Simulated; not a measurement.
# Monolayer NbSeS (1H type, a generated structure): what a tunnelling microscope would see

The task: relax monolayer NbSeS (1H type, a generated structure) and compute the vacuum tail of its states by energy, as an STM tip samples it.

Method: DFT PBE+D3(BJ), scalar-relativistic, plane waves, PAW.

## Step 1: The structure to begin with

Symmetry: P3m1, No. 156, trigonal system. Conventional cell: a = 3.562 Å, b = 3.562 Å, c = 23.344 Å, α = 90.00°, β = 90.00°, γ = 120.00°. Around Nb (site symmetry 3m) lie 3 S at 2.65 Å and 3 Se at 2.65 Å. S (site symmetry 3m) is surrounded by 3 Nb at 2.65 Å. Se (site symmetry 3m) has 3 Nb at 2.65 Å as nearest neighbours.

Coordinates:

```cif
data_structure
_symmetry_space_group_name_H-M 'P 1'
_symmetry_Int_Tables_number 1
_cell_length_a 3.5621
_cell_length_b 3.5621
_cell_length_c 23.3442
_cell_angle_alpha 90.000
_cell_angle_beta 90.000
_cell_angle_gamma 120.000
_cell_volume 256.52
loop_
_atom_site_label
_atom_site_type_symbol
_atom_site_fract_x
_atom_site_fract_y
_atom_site_fract_z
_atom_site_occupancy
Nb1 Nb 0.00000 0.00000 0.50000 1
S1 S 0.33333 0.66667 0.57163 1
Se1 Se 0.33333 0.66667 0.42837 1
```

Free-standing sheet.

## Step 2: Relaxing the sheet and its cell in the plane

Contents of input.yaml:

```yaml
crystal:
  lattice:
    - [3.56210384, 0.0, 0.0]
    - [-1.78105192, 3.08487242, 0.0]
    - [0.0, 0.0, 23.3441806206]
  atoms:
    - { symbol: Nb, position: [0.0, 0.0, 0.5] }
    - { symbol: S, position: [0.33333333, 0.66666667, 0.5716277147] }
    - { symbol: Se, position: [0.33333333, 0.66666667, 0.4283722853] }
basis:
  ecutwfc: 420.0
  fft_grid_basis: typed
kpoints:
  mp_grid: { grid: [12, 12, 1] }
hamiltonian:
  xc: pbe
  dispersion: d3bj
  pseudopotentials: { kind: paw }
scf:
  occupations: { method: gaussian, width: 0.05 }
output:
  forces: true
  eigenvalues: true
  stress: true
efield:
  axis: 3
  dipole_correction: true
  ramp_width: 0.04
relax:
  adjacent_minimum: "off"
  f_tol: 0.02
  max_steps: 60
  cell: { fix: [c, alpha, beta], stress_tol: 0.05 }
```

Command:

```sh
$ dft run input.yaml --threads 1 --pin off --max-ram 2211MiB --backend cpu --events-out ev --progress --plain --runs-dir out
```

What it wrote, shortened:

```text
Warning: RAYON_NUM_THREADS=1 ignored (pool sized by the plan → 1); use --threads N
[...]
Pseudopotentials: kind: paw
Pseudopotential: Nb, paw, valence charge 13, recommended cutoff 420 eV (normal), Nb.paw
Pseudopotential: S, paw, valence charge 6, recommended cutoff 420 eV (normal), S.paw
Pseudopotential: Se, paw, valence charge 16, recommended cutoff 420 eV (normal), Se.paw
Functional definition: PBE
[...]
Crystal: 3 atoms, lattice volume = 256.521 Å³
Basis set: ecut = 420 eV, 4909 PW (Γ), exchange–correlation on 48×48×320 points (8 copies of the dense FFT grid, shifted against one another)
Bands: 22, of which v1, the nominal top of the filled ones, is band 18 counted from 1 (17 counted from 0)
Symmetry: 6 space group operations
Space group: P3m1 (ITA 156), of the structure as read, at distance tolerance 6.4e-5 Å
k-points: 19 of 144 (time reversal used)
[...]
SCF iter   1: F=—  HF=-10926.772770 eV  |F-HF|=—  |Δ(HF+E_count)|=         —  Δρ=2.28e-3  dr2=4.49e-2  ethr=1.77e-3  p=-0.055 e·Å  D=-3.90e-2 V/Å  ΔV_dip=0.91 eV  dr2_dipole=5.37e-3  V_vac-E_F(+/−)=6.00/5.09 eV  ⟨swp⟩=8.9  Hψ=2265  notcnv=0
[...]
relax step   1: F+E_penalty+E_count = -10926.77803484 eV  Δ(F+E_penalty+E_count) = +0.000e0 eV  max|allowed force component| = 2.120e0 eV/Å  Δτ_max = 0.0000 Å  P = -3.097 GPa  Ω = 256.521 Å³  fix = [c, alpha, beta]  reactions: c -2.705 GPa  (7 SCF iters, dr2 threshold 1.00e-7 eV, accepted)
[...]
SCF converged after 6 iterations
Free energy (F): -10927.258398 eV
[...]
E sigma→0 (E₀):  -10927.256589 eV
Entropy (-TS):   -0.003617 eV (-1.206 meV/atom)
Fermi energy:    -1.478508 eV
Dipole field:    D = -0.011202 V/Å  (p = -0.014255 e·Å, saw-weighted, corrected)
Work function:   Φ+ = 5.8489 eV   Φ− = 5.5874 eV
Levels:          The Fermi level and band energies are counted from a zero that moves with the ramp; work functions are not
[...]
--- Forces (eV/Å), atoms counted from 1 ---
  atom   1  Nb     0.00000000    -0.00000000     0.00217283
  atom   2  S      0.00000000    -0.00000000    -0.00086323
  atom   3  Se     0.00000000    -0.00000000    -0.00130939
[...]
--- Stress (GPa, compression-positive) ---
       -0.000327       0.000000       0.000000
        0.000000      -0.000327       0.000000
        0.000000       0.000000      -0.001653
  P = ⅓ Tr σ = -0.0008 GPa (-0.008 kbar)
--- Band table (eV; the first three rows and the last of 19) ---
[... band rows left out ...]
[...]
--- Relaxed structure (6 steps of the walk, 6 accepted, 1 SCFs on fresh bases) ---
  F+E_penalty+E_count = -10927.25839761 eV   max|allowed force component| = 2.173e-3 eV/Å   (the final SCF, on the basis selected at the relaxed cell)
  cell:  # Å, volume = 230.2597 Å³
    - [3.3748491312255684, -1.3859632765684329e-17, -2.6190576435706256e-128]
    - [-1.6874245656127842, 2.922705081581185, 1.3015850775482132e-127]
    - [-1.716394507218686e-127, 8.858534715393616e-127, 23.3441806206]
  atoms:
    - { symbol: Nb, position: [-3.700743401630845e-17, -2.467162295326583e-17, 0.5031915002156429] }
    - { symbol: S, position: [0.33333333333333337, 0.6666666666666666, 0.5679560436062078] }
    - { symbol: Se, position: [0.33333333333333337, 0.6666666666666666, 0.42885245617814927] }
```

Wall time 64 s (1 thread of Arm Neoverse V2, shared host); peak memory 0.47 GiB.

Step by step:

| step | energy from step 1 (eV/cell) | largest force component (eV/Å) |
| --- | --- | --- |
| 1 | 0.0000 | 2.1203 |
| 2 | -0.3282 | 1.0701 |
| 3 | -0.4556 | 0.7833 |
| 4 | -0.4786 | 0.1751 |
| 5 | -0.4809 | 0.0270 |
| 6 | -0.4809 | 0.0020 |
| 7 | -0.4804 | 0.0022 |

Step 1 is the start. Step 7 repeats the geometry before it on a plane-wave basis chosen anew for that cell, so its energy need not be comparable with the rows above.

|  | before | after | change |
| --- | --- | --- | --- |
| a (Å) | 3.562 | 3.375 | -5.3 % |
| b (Å) | 3.562 | 3.375 | -5.3 % |
| γ (°) | 120.00 | 120.00 | +0.0 % |
| thickness between outer atoms (Å) | 3.344 | 3.247 | -2.9 % |

A dipole layer in the vacuum cancels the field that periodic copies would set up if the slab's two faces differ.

This gives work function 5.85 eV (top face), 5.59 eV (bottom face); dipole along +c -0.014 e·Å per cell.

## Step 3: The cell for the images

Clean surface before relaxation. Layers, bottom to top:

| plane | atoms per cell | height over the lowest (Å) |
| --- | --- | --- |
| 1 | Se | 0.00 |
| 2 | Nb | 1.74 |
| 3 | S | 3.25 |

## Step 4: Relaxing the atoms

Contents of input.yaml:

```yaml
crystal:
  lattice:
    - [3.3748491312, 0.0, 0.0]
    - [-1.6874245656, 2.9227050816, 0.0]
    - [0.0, 0.0, 23.2472592699]
  atoms:
    - { symbol: Nb, position: [0.0, 0.0, 0.5048072091] }
    - { symbol: S, position: [0.3333333333, 0.6666666667, 0.5698417657] }
    - { symbol: Se, position: [0.3333333333, 0.6666666667, 0.4301582343] }
basis:
  ecutwfc: 420.0
  fft_grid_basis: typed
kpoints:
  mp_grid: { grid: [9, 9, 1] }
hamiltonian:
  xc: pbe
  dispersion: d3bj
  pseudopotentials: { kind: paw }
scf:
  occupations: { method: gaussian, width: 0.05 }
output:
  forces: true
  eigenvalues: true
efield:
  axis: 3
  dipole_correction: true
  ramp_width: 0.04
relax:
  adjacent_minimum: "off"
  f_tol: 0.04
  max_steps: 40
```

Command:

```sh
$ dft run input.yaml --threads 1 --pin off --max-ram 2211MiB --backend cpu --events-out ev --progress --plain --runs-dir out
```

What it wrote, shortened:

```text
Warning: RAYON_NUM_THREADS=1 ignored (pool sized by the plan → 1); use --threads N
[...]
Pseudopotentials: kind: paw
Pseudopotential: Nb, paw, valence charge 13, recommended cutoff 420 eV (normal), Nb.paw
Pseudopotential: S, paw, valence charge 6, recommended cutoff 420 eV (normal), S.paw
Pseudopotential: Se, paw, valence charge 16, recommended cutoff 420 eV (normal), Se.paw
Functional definition: PBE
[...]
Crystal: 3 atoms, lattice volume = 229.304 Å³
Basis set: ecut = 420 eV, 4529 PW (Γ), exchange–correlation on 48×48×320 points (8 copies of the dense FFT grid, shifted against one another)
Bands: 22, of which v1, the nominal top of the filled ones, is band 18 counted from 1 (17 counted from 0)
Symmetry: 6 space group operations
Space group: P3m1 (ITA 156), of the structure as read, at distance tolerance 6.1e-5 Å
k-points: 12 of 81 (time reversal used)
[...]
Entropy (-TS):   -0.002418 eV (-0.806 meV/atom)
Fermi energy:    -1.490227 eV
Dipole field:    D = -0.010252 V/Å  (p = -0.012991 e·Å, saw-weighted, corrected)
Work function:   Φ+ = 5.8649 eV   Φ− = 5.6265 eV
Levels:          The Fermi level and band energies are counted from a zero that moves with the ramp; work functions are not
[...]
--- Forces (eV/Å), atoms counted from 1 ---
  atom   1  Nb    -0.00000000    -0.00000000     0.00925892
  atom   2  S      0.00000000    -0.00000000    -0.00573210
  atom   3  Se     0.00000000    -0.00000000    -0.00358379
[...]
--- Band table (eV; the first three rows and the last of 12) ---
[... band rows left out ...]
[...]
--- Relaxed structure (5 steps of the walk, 3 accepted, 0 SCFs on fresh bases) ---
  F+E_penalty+E_count = -10927.26410781 eV   max|allowed force component| = 9.278e-3 eV/Å
  atoms:
    - { symbol: Nb, position: [3.0814879110195774e-33, -3.7007434155248937e-17, 0.5048354108576069] }
    - { symbol: S, position: [0.3333333333333333, 0.6666666666666666, 0.5696977585607285] }
    - { symbol: Se, position: [0.3333333333333333, 0.6666666666666666, 0.4302740396816644] }
```

Wall time 23 s (1 thread of Arm Neoverse V2, shared host); peak memory 0.42 GiB.

Relaxation path:

| step | energy from step 1 (eV/cell) | largest force component (eV/Å) |
| --- | --- | --- |
| 1 | 0.0000 | 0.0641 |
| 2 | 0.0000 | 0.0691 |
| 3 | 0.0000 | 0.0641 |
| 4 | 0.0000 | 0.0691 |
| 5 | -0.0002 | 0.0093 |

Step 1 is the start. Steps 2, 4 were tried and not accepted.

From the log: work function 5.86 eV (top face), 5.63 eV (bottom face); dipole along +c -0.013 e·Å per cell.

(Part 1 of 2 ends here.)
